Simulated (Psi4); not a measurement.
# UBHLYP/cc-pVTZ run of AsH2 (SMILES [AsH2]), part 2 of 2

Psi4 1.11. Earlier steps stand in the parts before.

### 3 The singlet cation: a single-point energy at BHLYP/cc-pVTZ

The input, input.json:

```json
{
  "schema_name": "qcschema_input",
  "schema_version": 1,
  "molecule": {
    "schema_name": "qcschema_molecule",
    "schema_version": 2,
    "symbols": ["As", "H", "H"],
    "geometry": [-1.08339888, 0.61875302, -0.51927784, 1.28578855, 1.50371177, 0.86759216, -0.20237077, -2.12246479, -0.34831432],
    "molecular_charge": 1,
    "molecular_multiplicity": 1,
    "fix_symmetry": "c1",
    "fix_com": true,
    "fix_orientation": true
  },
  "driver": "energy",
  "model": {
    "method": "bhhlyp",
    "basis": "cc-pVTZ"
  },
  "keywords": {
    "reference": "rks",
    "puream": true,
    "e_convergence": 1e-09,
    "d_convergence": 1e-08,
    "scf_type": "pk",
    "dft_radial_points": 99,
    "dft_spherical_points": 590,
    "scf_properties": ["WIBERG_LOWDIN_INDICES", "MAYER_INDICES", "DIPOLE"]
  }
}
```

On the command line:

```
psi4 --qcschema input.json -n 1 --memory 2200MB
```

stdout:

```text
Psi4 1.11 release

   => Loading Basis Set <=

    Name: CC-PVTZ
    Role: ORBITAL
    Keyword: BASIS

         ---------------------------------------------------------
                                   SCF
                              RKS Reference
                        1 Threads,   2098 MiB Core
         ---------------------------------------------------------

  ==> Geometry <==

    Molecular point group: c1
    Full point group: C1

    Geometry (in Bohr), charge = 1, multiplicity = 1:

       Center              X                  Y                   Z               Mass
    ------------   -----------------  -----------------  -----------------  -----------------
         AS          -1.083398880000     0.618753020000    -0.519277840000    74.921594570000
         H            1.285788550000     1.503711770000     0.867592160000     1.007825032230
         H           -0.202370770000    -2.122464790000    -0.348314320000     1.007825032230

  Running in c1 symmetry.

  Rotational constants: A =      7.09317  B =      0.43703  C =      0.41167 [cm^-1]
  Rotational constants: A = 212647.79623  B =  13101.90725  C =  12341.50769 [MHz]
  Nuclear repulsion =   23.125517310737859

  Charge       = 1
  Multiplicity = 1
  Electrons    = 34
  Nalpha       = 17
  Nbeta        = 17

  ==> Algorithm <==

  SCF Algorithm Type is PK.
  DIIS enabled.
  MOM disabled.
  Fractional occupation disabled.
  Guess Type is SAD.
  Energy threshold   = 1.00e-09
  Density threshold  = 1.00e-08
  Integral threshold = 1.00e-12

  ==> Primary Basis <==

  Basis Set: CC-PVTZ
    Blend: CC-PVTZ
    Number of shells: 27
    Number of basis functions: 71
    Number of Cartesian functions: 79
    Spherical Harmonics?: true
    Max angular momentum: 3

  ==> DFT Potential <==

   => LibXC <=

    Version 7.1.2

   => Composite Functional: BHANDHLYP <=

    BHandHLYP Hyb-GGA Exchange-Correlation Functional

    Defined through Gaussian implementation.

    Deriv               =              1
    GGA                 =           TRUE
    Meta                =          FALSE

    Exchange Hybrid     =           TRUE
    MP2 Hybrid          =          FALSE

   => Exchange Functionals <=

    0.5000         Becke 88

   => Exact (HF) Exchange <=

    0.5000               HF

   => Correlation Functionals <=

    1.0000   Lee, Yang & Parr

   => LibXC Density Thresholds  <==

    XC_HYB_GGA_XC_BHANDHLYP:  1.00E-15

   => Molecular Quadrature <=

    Radial Scheme          =       TREUTLER
    Pruning Scheme         =           NONE
    Nuclear Scheme         =       TREUTLER

    Blocking Scheme        =         OCTREE
    BS radius alpha        =              1
    Pruning alpha          =              1
    Radial Points          =             99
    Spherical Points       =            590
    Total Points           =         167450
    Total Blocks           =           1278
    Max Points             =            256
    Max Functions          =             71
    Weights Tolerance      =       1.00E-15

  ==> Integral Setup <==

  Using in-core PK algorithm.
   Calculation information:
      Number of atoms:                   3
      Number of AO shells:              27
      Number of primitives:            135
      Number of atomic orbitals:        79
      Number of basis functions:        71

      Integral cutoff                 1.00e-12
      Number of threads:                 1

  Performing in-core PK
  Using 6535692 doubles for integral storage.
  We computed 71631 shell quartets total.
  Whereas there are 71631 unique shell quartets.

  ==> DiskJK: Disk-Based J/K Matrices <==

    J tasked:                  Yes
    K tasked:                  Yes
    wK tasked:                  No
    Memory [MiB]:             1233
    Schwarz Cutoff:          1E-12

  Cached 100.0% of DFT collocation blocks in 0.332 [GiB].

  Minimum eigenvalue in the overlap matrix is 3.4852740629E-03.
  Reciprocal condition number of the overlap matrix is 7.7462231327E-04.
    Using symmetric orthogonalization.

  ==> Pre-Iterations <==

  SCF Guess: Superposition of Atomic Densities via on-the-fly atomic UHF (no occupation information).

   -------------------------
    Irrep   Nso     Nmo
   -------------------------
     A         71      71
   -------------------------
    Total      71      71
   -------------------------

  ==> Iterations <==

                        Total Energy        Delta E     RMS |[F,P]|

   @RKS iter SAD: -2233.55448443962450   -2.23355e+03   0.00000e+00
   @RKS iter   1: -2236.08605723618621   -2.53157e+00   2.44457e-02 ADIIS/DIIS
   @RKS iter   2: -2236.36116658489527   -2.75109e-01   2.05756e-02 ADIIS/DIIS
   @RKS iter   3: -2236.71777753846663   -3.56611e-01   6.91576e-04 ADIIS/DIIS
   @RKS iter   4: -2236.71823772524112   -4.60187e-04   5.91175e-05 DIIS
   @RKS iter   5: -2236.71824681562521   -9.09038e-06   9.51457e-06 DIIS
   @RKS iter   6: -2236.71824720849463   -3.92869e-07   1.49494e-06 DIIS
   @RKS iter   7: -2236.71824721636222   -7.86758e-09   1.70487e-07 DIIS
   @RKS iter   8: -2236.71824721650046   -1.38243e-10   1.55678e-08 DIIS
   @RKS iter   9: -2236.71824721650000    4.54747e-13   2.13278e-09 DIIS
  Energy and wave function converged.

  ==> Post-Iterations <==

   Electrons on quadrature grid:
      Ntotal   =   34.0000001311 ; deviation = 1.311e-07

    Orbital Energies [Eh]
    ---------------------

    Doubly Occupied:

       1A   -428.788008     2A    -55.134287     3A    -49.255966
       4A    -49.251637     5A    -49.250798     6A     -7.742805
       7A     -5.731728     8A     -5.716843     9A     -5.713538
      10A     -2.185479    11A     -2.181128    12A     -2.178063
      13A     -2.166207    14A     -2.163980    15A     -0.999060
      16A     -0.707503    17A     -0.639042

    Virtual:

      18A     -0.404966    19A     -0.200596    20A     -0.167518
      21A     -0.026251    22A     -0.009468    23A      0.015613
      24A      0.019657    25A      0.027970    26A      0.033964
      27A      0.039062    28A      0.141912    29A      0.182599
      30A      0.251057    31A      0.329236    32A      0.529993
      33A      0.577472    34A      0.595345    35A      0.645125
      36A      0.807466    37A      0.871927    38A      0.924328
      39A      1.063795    40A      1.070162    41A      1.073923
      42A      1.075060    43A      1.128079    44A      1.147091
      45A      1.205584    46A      1.206457    47A      1.218566
      48A      1.245753    49A      1.296313    50A      1.308293
      51A      1.343925    52A      1.735251    53A      2.096505
      54A      2.424076    55A      2.875088    56A      2.994946
      57A      3.023919    58A      3.085541    59A      3.130940
      60A      3.269890    61A      3.318244    62A      3.348316
      63A      3.473622    64A      3.691645    65A      3.706968
      66A      3.714454    67A      3.729247    68A      3.876136
      69A      3.922928    70A      4.502457    71A      4.648024

    Final Occupation by Irrep:
              A
    DOCC [    17 ]
    NA   [    17 ]
    NB   [    17 ]

  @RKS Final Energy: -2236.71824721650000

   => Energetics <=

    Nuclear Repulsion Energy =             23.1255173107378589
    One-Electron Energy =               -3149.9999629137264492
    Two-Electron Energy =                 932.7476430001429435
    DFT Exchange-Correlation Energy =     -42.5914446136542537
    Empirical Dispersion Energy =           0.0000000000000000
    VV10 Nonlocal Energy =                  0.0000000000000000
    Total Energy =                      -2236.7182472165000036

Computation Completed

Properties will be evaluated at   0.000000,   0.000000,   0.000000 [a0]

Properties computed using the SCF density matrix

 Multipole Moments:

 ------------------------------------------------------------------------------------
     Multipole            Electronic (a.u.)      Nuclear  (a.u.)        Total (a.u.)
 ------------------------------------------------------------------------------------

 L = 1.  Multiply by 2.5417464519 to convert [e a0] to [Debye]
 Dipole X            :         33.9613259          -34.6687453           -0.7074194
 Dipole Y            :        -19.3960704           19.8000966            0.4040262
 Dipole Z            :         16.2778208          -16.6168909           -0.3390700
 Magnitude           :                                                    0.8824103

 ------------------------------------------------------------------------------------

  Mayer Bond Indices:

  Irrep: 1 Size: 3 x 3

                 1                   2                   3

    1     0.00000000000000     0.97495819323435     0.97495830499402
    2     0.97495819323435     0.00000000000000     0.00544159798174
    3     0.97495830499402     0.00544159798174     0.00000000000000

  Atomic Valences:

 #  #
 Irrep: 1
      1:    1.949916498228368
      2:    0.980399791216090
      3:    0.980399902975753

  Wiberg Bond Indices using Orthogonal Lowdin Orbitals:

  Irrep: 1 Size: 3 x 3

                 1                   2                   3

    1     0.00000000000000     1.12721876279785     1.12721348007944
    2     1.12721876279785     0.00000000000000     0.05081914873650
    3     1.12721348007944     0.05081914873650     0.00000000000000

  Atomic Valences:

 #  #
 Irrep: 1
      1:    2.254432242877289
      2:    1.178037911534341
      3:    1.178032628815940

	total time  =         39 seconds =       0.65 minutes

    Psi4 run time: 0:00:38.80
```

The result, in JSON:

```text
{
 "driver": "energy",
 "model": {
  "method": "bhhlyp",
  "basis": "cc-pVTZ"
 },
 "success": true,
 "return_result": -2236.7182472165,
 "properties": {
  "calcinfo_nbasis": 71,
  "calcinfo_nmo": 71,
  "calcinfo_nalpha": 17,
  "calcinfo_nbeta": 17,
  "calcinfo_natom": 3,
  "nuclear_repulsion_energy": 23.12551731073786,
  "return_energy": -2236.7182472165,
  "scf_one_electron_energy": -3149.9999629137264,
  "scf_two_electron_energy": 932.747643000143,
  "scf_xc_energy": -42.591444613654254,
  "scf_dipole_moment": [-0.7074194063669452, 0.40402619738284073, -0.33907003879705044],
  "scf_total_energy": -2236.7182472165,
  "scf_iterations": 9
 }
}
```

It took 42 s on 1 thread of Intel Xeon at 2.50GHz (Skylake/Cascade Lake), shared host; peak memory 1.4 GiB.

### 4 Outcome

What follows sums up all 2 parts.

At UBHLYP/cc-pVTZ:

| quantity | value |
| --- | --- |
| doublet AsH2: total energy | -2237.06392 Eh |
| doublet AsH2: dipole moment | 0.28 D |
| doublet AsH2: HOMO energy (highest over α and β) | -7.79 eV |
| doublet AsH2: LUMO energy (lowest over α and β) | -2.23 eV |
| doublet AsH2: ⟨S²⟩ | 0.755 |
| doublet AsH2: largest force on an atom | 0.326 eV/Å |
| singlet cation: total energy | -2236.71825 Eh |
| singlet cation: HOMO energy | -17.39 eV |
| singlet cation: LUMO energy | -11.02 eV |
| singlet cation: HOMO–LUMO gap | 6.37 eV |
| vertical ionisation energy (to the singlet cation) | 9.406 eV |

What this shows: The vertical ionisation energy comes to 9.41 eV (908 kJ/mol). The largest force (doublet AsH2) is 0.33 eV/Å: the shape isn't a stationary point for this species at this level. Only the singlet of the ionised species was computed; a triplet could lie lower.
